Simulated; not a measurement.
Debugging vertical spin-state energies of ClK (the Python package of the program (0.2.0)).

`spin_clk.py`:
```python
# -*- coding: utf-8 -*-
'''Vertical spin-state energies of ClK.'''

from dataclasses import dataclass
import warnings

import dft


@dataclass(frozen=True)
class Settings:
    basis: str = 'def2-SVPD'
    functional: str = 'R2SCAN0'


opts = Settings()


def main():
    warnings.simplefilter('ignore', dft.DeckWarning)

    geometry_ang = [
        ('K', (0.0, 0.0, 0.0)),
        ('Cl', (0.0, 0.0, 2.915)),
    ]
    geometry = dft.Crystal.molecule()
    for symbol, xyz in geometry_ang:
        geometry = geometry.atom(symbol, xyz)

    model = (
        geometry.calculation()
        .basis(gaussian=opts.basis)  # atom-centred Gaussian functions
        .functional(opts.functional)  # level of theory
    )
    found = {}
    for unpaired in [0, 2]:
        r = model.spin('collinear', total=unpaired).run(cores=2, threads=1, backend='cpu').report
        s = unpaired / 2
        found[unpaired] = r['free_energy_ev']
        print(f'2S+1 = {unpaired + 1}: E = {found[unpaired]:.5f} eV, <S^2> = {abs(r["mean_field"]["state"]["spin_squared"]):.3f} (pure state {s * (s + 1):.2f})')
    lowest = min(found, key=found.get)
    for unpaired, e in found.items():
        print(f'multiplicity {unpaired + 1}: {23.060548 * (e - found[lowest]):.1f} kcal/mol above the lowest')


if __name__ == '__main__':
    main()
```

```console
$ python spin_clk.py
Traceback (most recent call last):
  File "spin_clk.py", line 47, in <module>
    main()
    ~~~~^^
  File "spin_clk.py", line 37, in main
    r = model.spin('collinear', total=unpaired).run(cores=2, threads=1, backend='cpu').report
        ~~~~~~~~~~~~~~~~~~~~~~~~~~~~~~~~~~~~~~~~~~~^^^^^^^^^^^^^^^^^^^^^^^^^^^^^^^^^^^
TypeError: Calculation.run() got an unexpected keyword argument 'cores'
$ echo $?
1
```

What is wrong, and how is it mended?

The fault: run() has no such keyword. Mended:

```diff
--- before
+++ after
@@ -36,3 +36,3 @@
     for unpaired in [0, 2]:
-        r = model.spin('collinear', total=unpaired).run(cores=2, threads=1, backend='cpu').report
+        r = model.spin('collinear', total=unpaired).run(threads=1, backend='cpu').report
         s = unpaired / 2
```

After the fix:

```console
$ python spin_clk.py
2S+1 = 1: E = -28842.01066 eV, <S^2> = 0.000 (pure state 0.00)
2S+1 = 3: E = -28837.49578 eV, <S^2> = 2.004 (pure state 2.00)
multiplicity 1: 0.0 kcal/mol above the lowest
multiplicity 3: 104.1 kcal/mol above the lowest
```

Reading the output:
- Total energies depend on the basis set; only differences at equal settings carry meaning.
- The geometry is a force-field or estimated start, not a minimum of this method, and the basis set is short of its limit. All parts are taken at fixed geometry, without zero-point energy.
- Wall time of the script: 14 s on 1 thread of Arm Neoverse V2, with other jobs on the host, peak memory 0.26 GiB.

(A comment or docstring line of the script was reworded after the run, the code is as it ran; lines on the test bed's own set-up are left out of the output.)
